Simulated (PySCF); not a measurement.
**Ra(NC)2: other functionals and bases at one geometry**

Aim: see how levels, charges and forces of Ra(NC)2 depend on the level of theory. The species was built from a template and needn't be a known compound.

Computed with PySCF 2.14.0. Level: several levels, as the steps say, no spin–orbit coupling.

3 further runs of the same task are left out: 1 for a known fault of the program, 2 that didn't finish.

## 1. The starting structure

5 atoms, charge 0, spin multiplicity 1.

Bond lengths: Ra1–N2 2.577 Å, Ra1–N4 2.577 Å, N2–C3 1.194 Å, N4–C5 1.194 Å. Angles: N2–Ra1–N4 118.4°, Ra1–N2–C3 146.3°, Ra1–N4–C5 146.3°.

Geometry (Å):

```mol
C2N2Ra
  3D, bonds by distance, orders not assigned

  5  4  0  0  0  0  0  0  0  0999 V2000
   -0.9517    0.0225   -0.0000 Ra  0  0
    0.3671   -0.0087    2.2139 N   0  0
    0.3056   -0.0072    3.4065 C   0  0
    0.3671   -0.0087   -2.2139 N   0  0
    0.3056   -0.0072   -3.4065 C   0  0
  1  2  8  0
  1  4  8  0
  2  3  8  0
  4  5  8  0
M  END
```

Formal oxidation states: Ra +2. An earlier session relaxed this geometry at PBE, Ra CRENBL with ECP78, N def2-SVP, C def2-SVP (singlet, point group C2v).

At PBE on the finer grid: E = -209.455347 Eh, HOMO -5.73 eV, LUMO -2.95 eV, Mulliken charge on Ra1 +1.13 e, largest force component 0.011 eV/Å. 

Levels to run: BP86; B3LYP; r2SCAN; M06-L; PBE, TZVP; PBE, x2c-SVP. Hardware: 2 threads of Arm Neoverse V1, shared host.

## 2. BP86

Input file run.py (the lines that set the calculation):

```python
mol = gto.M(atom='''
Ra    -0.95171     0.02252     0.00000
N      0.36706    -0.00869     2.21391
C      0.30560    -0.00723     3.40652
N      0.36706    -0.00869    -2.21391
C      0.30560    -0.00723    -3.40652''',
    basis={'Ra': 'CRENBL', 'N': 'def2-SVP', 'C': 'def2-SVP'},
    ecp={'Ra': 'CRENBL'},
    charge=0, spin=0)
mf = dft.RKS(mol, xc='B88,P86')
mf.grids.atom_grid = (75, 302)
mf = mf.density_fit()  # fitting sets: Ra AutoAux, N def2-universal-JKFIT, C def2-universal-JKFIT
mf.conv_tol = 1e-08; mf.max_cycle = 55
mf.kernel(dm0)  # dm0: the density of the relaxed state
```

Command:

```sh
> OMP_NUM_THREADS=2 python run.py
```

The log of the run:

```text
init E= -209.712339418307
  HOMO = -0.214893884393246  LUMO = -0.102740139467178  gap/eV = 3.05186
cycle= 1 E= -209.712482660413  delta_E= -0.000143  |g|= 0.011  |ddm|= 0.169
  HOMO = -0.214902712318036  LUMO = -0.101780493740858  gap/eV = 3.07821
cycle= 2 E= -209.712211422411  delta_E= 0.000271  |g|= 0.0361  |ddm|= 0.0506
  HOMO = -0.214232570772045  LUMO = -0.102095283036469  gap/eV = 3.05141
cycle= 3 E= -209.712508899697  delta_E= -0.000297  |g|= 0.00103  |ddm|= 0.0349
  HOMO = -0.214293294916601  LUMO = -0.102029472377446  gap/eV = 3.05485
cycle= 4 E= -209.712509192288  delta_E= -2.93e-07  |g|= 9.44e-05  |ddm|= 0.0022
  HOMO = -0.214270951379692  LUMO = -0.102029226178043  gap/eV = 3.05425
cycle= 5 E= -209.712509193917  delta_E= -1.63e-09  |g|= 6.62e-05  |ddm|= 0.000773
  HOMO = -0.214289601211629  LUMO = -0.102023481031898  gap/eV = 3.05492
Extra cycle  E= -209.712509192105  delta_E= 1.81e-09  |g|= 9.74e-05  |ddm|= 0.000632
converged SCF energy = -209.712509192105
```

It took 2.8 s on 2 threads of Arm Neoverse V1, shared host.

Result: E = -209.712509 Eh, HOMO -5.83 eV, LUMO -2.78 eV, Mulliken charge on Ra1 +1.16 e, largest force component 0.088 eV/Å. 

## 3. B3LYP

run.py (the lines that set the calculation), as its differences from that of step 2:

```diff
@@ -9,3 +9,3 @@
     charge=0, spin=0)
-mf = dft.RKS(mol, xc='B88,P86')
+mf = dft.RKS(mol, xc='B3LYP')
 mf.grids.atom_grid = (75, 302)
```

Command:

```sh
> OMP_NUM_THREADS=2 python run.py
```

The log of the run:

```text
init E= -209.673716620445
  HOMO = -0.258188847788201  LUMO = -0.0955953438044173  gap/eV = 4.42439
cycle= 1 E= -209.674724573564  delta_E= -0.00101  |g|= 0.0599  |ddm|= 0.677
  HOMO = -0.2566074820733  LUMO = -0.096073014482057  gap/eV = 4.36837
cycle= 2 E= -209.670955761159  delta_E= 0.00377  |g|= 0.143  |ddm|= 0.264
  HOMO = -0.255173941659931  LUMO = -0.0971311119366014  gap/eV = 4.30056
cycle= 3 E= -209.675483702404  delta_E= -0.00453  |g|= 0.00927  |ddm|= 0.161
  HOMO = -0.256535645938772  LUMO = -0.0967152544353329  gap/eV = 4.34893
cycle= 4 E= -209.675510753029  delta_E= -2.71e-05  |g|= 0.000817  |ddm|= 0.0252
  HOMO = -0.256416699435227  LUMO = -0.0966382637750396  gap/eV = 4.34779
cycle= 5 E= -209.675510950492  delta_E= -1.97e-07  |g|= 0.000142  |ddm|= 0.00266
  HOMO = -0.256426815503768  LUMO = -0.0966506851086972  gap/eV = 4.34773
cycle= 6 E= -209.675510956919  delta_E= -6.43e-09  |g|= 2.32e-05  |ddm|= 0.000537
  HOMO = -0.25642202453045  LUMO = -0.0966531514119104  gap/eV = 4.34753
Extra cycle  E= -209.675510956863  delta_E= 5.63e-11  |g|= 3.08e-05  |ddm|= 8.5e-05
converged SCF energy = -209.675510956863
```

Run time: 2.9 s. Hardware: 2 threads of Arm Neoverse V1, shared host.

Read off: E = -209.675511 Eh, HOMO -6.98 eV, LUMO -2.63 eV, Mulliken charge on Ra1 +1.21 e, largest force component 1.249 eV/Å. 

## 4. r2SCAN

run.py (the lines that set the calculation), as its differences from that of step 3:

```diff
@@ -9,3 +9,3 @@
     charge=0, spin=0)
-mf = dft.RKS(mol, xc='B3LYP')
+mf = dft.RKS(mol, xc='R2SCAN')
 mf.grids.atom_grid = (75, 302)
```

Command:

```sh
> OMP_NUM_THREADS=2 python run.py
```

The log of the run:

```text
init E= -209.566343878804
  HOMO = -0.223707261621768  LUMO = -0.0847170590884154  gap/eV = 3.78212
cycle= 1 E= -209.568577258168  delta_E= -0.00223  |g|= 0.0446  |ddm|= 1.01
  HOMO = -0.224057136560171  LUMO = -0.0827844123066246  gap/eV = 3.84423
cycle= 2 E= -209.565001257015  delta_E= 0.00358  |g|= 0.132  |ddm|= 0.181
  HOMO = -0.221942582756925  LUMO = -0.0838107932620407  gap/eV = 3.75876
cycle= 3 E= -209.56903793272  delta_E= -0.00404  |g|= 0.00412  |ddm|= 0.116
  HOMO = -0.222418664209178  LUMO = -0.0833171929556276  gap/eV = 3.78514
cycle= 4 E= -209.56904347189  delta_E= -5.54e-06  |g|= 0.00132  |ddm|= 0.0173
  HOMO = -0.22216928140789  LUMO = -0.0832727207221104  gap/eV = 3.77957
cycle= 5 E= -209.569044016466  delta_E= -5.45e-07  |g|= 0.000244  |ddm|= 0.00348
  HOMO = -0.222204875799697  LUMO = -0.0832744861883548  gap/eV = 3.78049
cycle= 6 E= -209.569044032406  delta_E= -1.59e-08  |g|= 5.58e-05  |ddm|= 0.000571
  HOMO = -0.222200448626326  LUMO = -0.0832760920958417  gap/eV = 3.78032
cycle= 7 E= -209.569044033444  delta_E= -1.04e-09  |g|= 6.54e-06  |ddm|= 0.000137
  HOMO = -0.22219869746323  LUMO = -0.0832764972908002  gap/eV = 3.78027
Extra cycle  E= -209.569044033442  delta_E= 1.93e-12  |g|= 7.11e-06  |ddm|= 4.22e-05
converged SCF energy = -209.569044033442
```

It took 4.4 s on 2 threads of Arm Neoverse V1, shared host.

It gives: E = -209.569044 Eh, HOMO -6.05 eV, LUMO -2.27 eV, Mulliken charge on Ra1 +1.28 e, largest force component 0.891 eV/Å. 

## 5. M06-L

run.py (the lines that set the calculation), as its differences from that of step 4:

```diff
@@ -9,3 +9,3 @@
     charge=0, spin=0)
-mf = dft.RKS(mol, xc='R2SCAN')
+mf = dft.RKS(mol, xc='M06L')
 mf.grids.atom_grid = (75, 302)
```

Command:

```sh
> OMP_NUM_THREADS=2 python run.py
```

The log of the run:

```text
init E= -209.623180128179
  HOMO = -0.222575403312276  LUMO = -0.0798511888877744  gap/eV = 3.88372
cycle= 1 E= -209.628365802906  delta_E= -0.00519  |g|= 0.0625  |ddm|= 1.03
  HOMO = -0.213544081681025  LUMO = -0.0870954243395055  gap/eV = 3.44084
cycle= 2 E= -209.623271566047  delta_E= 0.00509  |g|= 0.164  |ddm|= 0.314
  HOMO = -0.213639873815195  LUMO = -0.0874740075768052  gap/eV = 3.43315
cycle= 3 E= -209.629252382521  delta_E= -0.00598  |g|= 0.0189  |ddm|= 0.17
  HOMO = -0.216154418594474  LUMO = -0.0865339561541738  gap/eV = 3.52715
cycle= 4 E= -209.629371948145  delta_E= -0.00012  |g|= 0.00223  |ddm|= 0.04
  HOMO = -0.215986195101014  LUMO = -0.0864232456262108  gap/eV = 3.52559
cycle= 5 E= -209.62937325909  delta_E= -1.31e-06  |g|= 0.000389  |ddm|= 0.0094
  HOMO = -0.215933995196725  LUMO = -0.0864848297623553  gap/eV = 3.52249
cycle= 6 E= -209.629373316182  delta_E= -5.71e-08  |g|= 6.16e-05  |ddm|= 0.00167
  HOMO = -0.215923442619553  LUMO = -0.0864898065634705  gap/eV = 3.52207
cycle= 7 E= -209.629373317559  delta_E= -1.38e-09  |g|= 7.68e-06  |ddm|= 0.000418
  HOMO = -0.215925239836702  LUMO = -0.086488712153308  gap/eV = 3.52215
Extra cycle  E= -209.629373317559  delta_E= 6.25e-13  |g|= 8.12e-06  |ddm|= 3.99e-05
converged SCF energy = -209.629373317559
```

It took 4.4 s on 2 threads of Arm Neoverse V1, shared host.

Result: E = -209.629373 Eh, HOMO -5.88 eV, LUMO -2.35 eV, Mulliken charge on Ra1 +1.35 e, largest force component 0.873 eV/Å. 

## 6. PBE, TZVP

Basis: Ra CRENBL with ECP78, N def2-TZVP, C def2-TZVP. 

Input file run.py (the lines that set the calculation):

```python
mol = gto.M(atom='''
Ra    -0.95171     0.02252     0.00000
N      0.36706    -0.00869     2.21391
C      0.30560    -0.00723     3.40652
N      0.36706    -0.00869    -2.21391
C      0.30560    -0.00723    -3.40652''',
    basis={'Ra': 'CRENBL', 'N': 'def2-TZVP', 'C': 'def2-TZVP'},
    ecp={'Ra': 'CRENBL'},
    charge=0, spin=0)
mf = dft.RKS(mol, xc='PBE')
mf.grids.atom_grid = (75, 302)
mf = mf.density_fit()  # fitting sets: Ra AutoAux, N def2-universal-JKFIT, C def2-universal-JKFIT
mf.conv_tol = 1e-08; mf.max_cycle = 55
mf.kernel(dm0)  # dm0: free metal ions and neutral atoms
```

Command:

```sh
> OMP_NUM_THREADS=2 python run.py
```

The log of the run:

```text
init E= -217.019164387812
  HOMO = -0.096062325675051  LUMO = -0.0879643646475685  gap/eV = 0.22036
cycle= 1 E= -202.475898654388  delta_E= 14.5  |g|=  4.3  |ddm|= 31.8
  HOMO = -0.954575329358145  LUMO = -0.549419576233837  gap/eV = 11.02485
cycle= 2 E= -178.999203828226  delta_E= 23.5  |g|= 7.33  |ddm|= 36.2
  HOMO = -0.388338606568768  LUMO = -0.1376828788316  gap/eV = 6.82069
cycle= 3 E= -209.447879228719  delta_E= -30.4  |g|= 0.886  |ddm|= 15.1
  HOMO = -0.206846911726206  LUMO = -0.0718782108865312  gap/eV = 3.67269
cycle= 4 E= -208.881341374136  delta_E= 0.567  |g|= 1.84  |ddm|=  5.1
  HOMO = -0.204531181151323  LUMO = -0.0948359935208813  gap/eV = 2.98496
cycle= 5 E= -209.631215736904  delta_E= -0.75  |g|= 0.399  |ddm|= 1.39
  HOMO = -0.224967942062777  LUMO = -0.100369432469396  gap/eV = 3.39050
cycle= 6 E= -209.666523909002  delta_E= -0.0353  |g|= 0.0857  |ddm|= 0.707
  HOMO = -0.21904623092619  LUMO = -0.106777879915137  gap/eV = 3.05498
cycle= 7 E= -209.668625721372  delta_E= -0.0021  |g|= 0.0335  |ddm|= 0.258
  HOMO = -0.216434286795301  LUMO = -0.107258046965539  gap/eV = 2.97084
cycle= 8 E= -209.668916883456  delta_E= -0.000291  |g|= 0.00648  |ddm|= 0.0746
  HOMO = -0.216551766107833  LUMO = -0.107954685129652  gap/eV = 2.95508
cycle= 9 E= -209.668926728138  delta_E= -9.84e-06  |g|= 0.00201  |ddm|= 0.0136
  HOMO = -0.216618432138569  LUMO = -0.107941795108363  gap/eV = 2.95724
cycle= 10 E= -209.668927850176  delta_E= -1.12e-06  |g|= 0.000695  |ddm|= 0.00283
  HOMO = -0.216669051517849  LUMO = -0.10787978858059  gap/eV = 2.96031
cycle= 11 E= -209.668928029208  delta_E= -1.79e-07  |g|= 8.28e-05  |ddm|= 0.00231
  HOMO = -0.216677731777746  LUMO = -0.107872031384623  gap/eV = 2.96075
cycle= 12 E= -209.668928031634  delta_E= -2.43e-09  |g|= 1.6e-05  |ddm|= 0.000385
  HOMO = -0.216674568711066  LUMO = -0.107873410891791  gap/eV = 2.96063
Extra cycle  E= -209.668928031368  delta_E= 2.66e-10  |g|= 3.68e-05  |ddm|= 6.55e-05
converged SCF energy = -209.668928031368
```

It took 8.8 s on 2 threads of Arm Neoverse V1, shared host.

Result: E = -209.668928 Eh, HOMO -5.90 eV, LUMO -2.94 eV, Mulliken charge on Ra1 +1.41 e, largest force component 0.873 eV/Å. 

## 7. PBE, x2c-SVP

Basis: Ra cc-pVDZ-X2C, N x2c-SVPall, C x2c-SVPall. All electrons are treated, with the spin-free X2C Hamiltonian.

Input file run.py (the lines that set the calculation):

```python
mol = gto.M(atom='''
Ra    -0.95171     0.02252     0.00000
N      0.36706    -0.00869     2.21391
C      0.30560    -0.00723     3.40652
N      0.36706    -0.00869    -2.21391
C      0.30560    -0.00723    -3.40652''',
    basis={'Ra': 'cc-pVDZ-X2C', 'N': 'x2c-SVPall', 'C': 'x2c-SVPall'},
    nucmod='G',
    charge=0, spin=0)
mf = dft.RKS(mol, xc='PBE')
mf.grids.atom_grid = (99, 590)
mf = mf.density_fit()  # fitting sets: Ra AutoAux, N AutoAux, C AutoAux
mf = mf.sfx2c1e()
mf.conv_tol = 1e-08; mf.max_cycle = 55
mf.kernel(dm0)  # dm0: free metal ions and neutral atoms
```

Command:

```sh
> OMP_NUM_THREADS=2 python run.py
```

The log of the run:

```text
init E= -25171.7522275315
  HOMO = -0.0909341970237444  LUMO = -0.087863426966666  gap/eV = 0.08356
cycle= 1 E= -25156.7036673431  delta_E=   15  |g|= 4.06  |ddm|= 11.8
  HOMO = -1.0182902556103  LUMO = -0.605635825013972  gap/eV = 11.22890
cycle= 2 E= -25134.4269050763  delta_E= 22.3  |g|= 5.86  |ddm|= 13.8
  HOMO = -0.289703388091086  LUMO = -0.131658568035688  gap/eV = 4.30062
cycle= 3 E= -25164.1630446755  delta_E= -29.7  |g|= 0.776  |ddm|= 7.74
  HOMO = -0.190165158744147  LUMO = -0.110405741574759  gap/eV = 2.17036
cycle= 4 E= -25163.4955520157  delta_E= 0.667  |g|= 1.88  |ddm|=  3.3
  HOMO = -0.174970474039371  LUMO = -0.132093482119408  gap/eV = 1.16674
cycle= 5 E= -25164.3054951343  delta_E= -0.81  |g|= 0.333  |ddm|= 1.72
  HOMO = -0.210864403014054  LUMO = -0.12586167424595  gap/eV = 2.31304
cycle= 6 E= -25164.3456597398  delta_E= -0.0402  |g|= 0.0755  |ddm|= 0.722
  HOMO = -0.210396379928459  LUMO = -0.115758878692282  gap/eV = 2.57522
cycle= 7 E= -25164.3476852302  delta_E= -0.00203  |g|= 0.0126  |ddm|=  0.2
  HOMO = -0.211403210831992  LUMO = -0.115022601726046  gap/eV = 2.62265
cycle= 8 E= -25164.3477390636  delta_E= -5.38e-05  |g|= 0.00408  |ddm|= 0.0314
  HOMO = -0.211631035782261  LUMO = -0.11515909768066  gap/eV = 2.62514
cycle= 9 E= -25164.3477442298  delta_E= -5.17e-06  |g|= 0.00101  |ddm|= 0.0061
  HOMO = -0.211615761987661  LUMO = -0.115143889763774  gap/eV = 2.62513
cycle= 10 E= -25164.347744486  delta_E= -2.56e-07  |g|= 0.000138  |ddm|= 0.00133
  HOMO = -0.211601963966079  LUMO = -0.115147701241547  gap/eV = 2.62465
cycle= 11 E= -25164.3477444922  delta_E= -6.19e-09  |g|= 6.02e-05  |ddm|= 0.000235
  HOMO = -0.211581622933631  LUMO = -0.11515761428203  gap/eV = 2.62383
Extra cycle  E= -25164.3477444871  delta_E= 5.12e-09  |g|= 0.00015  |ddm|= 0.000331
converged SCF energy = -25164.3477444871
```

It took 24 s on 2 threads of Arm Neoverse V1, shared host.

Result: E = -25164.347744 Eh, HOMO -5.76 eV, LUMO -3.13 eV, Mulliken charge on Ra1 +1.01 e, largest force component 0.110 eV/Å. 

## 8. All levels side by side

| level | state | HOMO (eV) | gap (eV) | charge on Ra1 (e) | dipole (D) | largest force (eV/Å) | basis functions | time |
| --- | --- | --- | --- | --- | --- | --- | --- | --- |
| PBE (relaxed here) | singlet | -5.73 | 2.78 | 1.13 | 8.19 | 0.01 | 96 | 6.6 s |
| BP86 | singlet | -5.83 | 3.05 | 1.16 | 8.22 | 0.09 | 96 | 2.8 s |
| B3LYP | singlet | -6.98 | 4.35 | 1.21 | 8.45 | 1.25 | 96 | 2.9 s |
| r2SCAN | singlet | -6.05 | 3.78 | 1.28 | 8.52 | 0.89 | 96 | 4.4 s |
| M06-L | singlet | -5.88 | 3.52 | 1.35 | 8.57 | 0.87 | 96 | 4.4 s |
| PBE, TZVP | singlet | -5.90 | 2.96 | 1.41 | 8.30 | 0.87 | 164 | 8.8 s |
| PBE, x2c-SVP | singlet | -5.76 | 2.62 | 1.01 | 8.18 | 0.11 | 117 | 24 s |

Times are on 2 threads of Arm Neoverse V1, shared host; the first row also made further properties.

In one basis the HOMO–LUMO gap runs from 2.78 eV (PBE) to 4.35 eV (B3LYP). The largest leftover force, 1.25 eV/Å with B3LYP, stands at a geometry relaxed at another level. The Mulliken charge on Ra spans +1.01 to +1.41 e over the levels. Total energies of different levels can't be compared. Spin–orbit coupling is left out throughout.
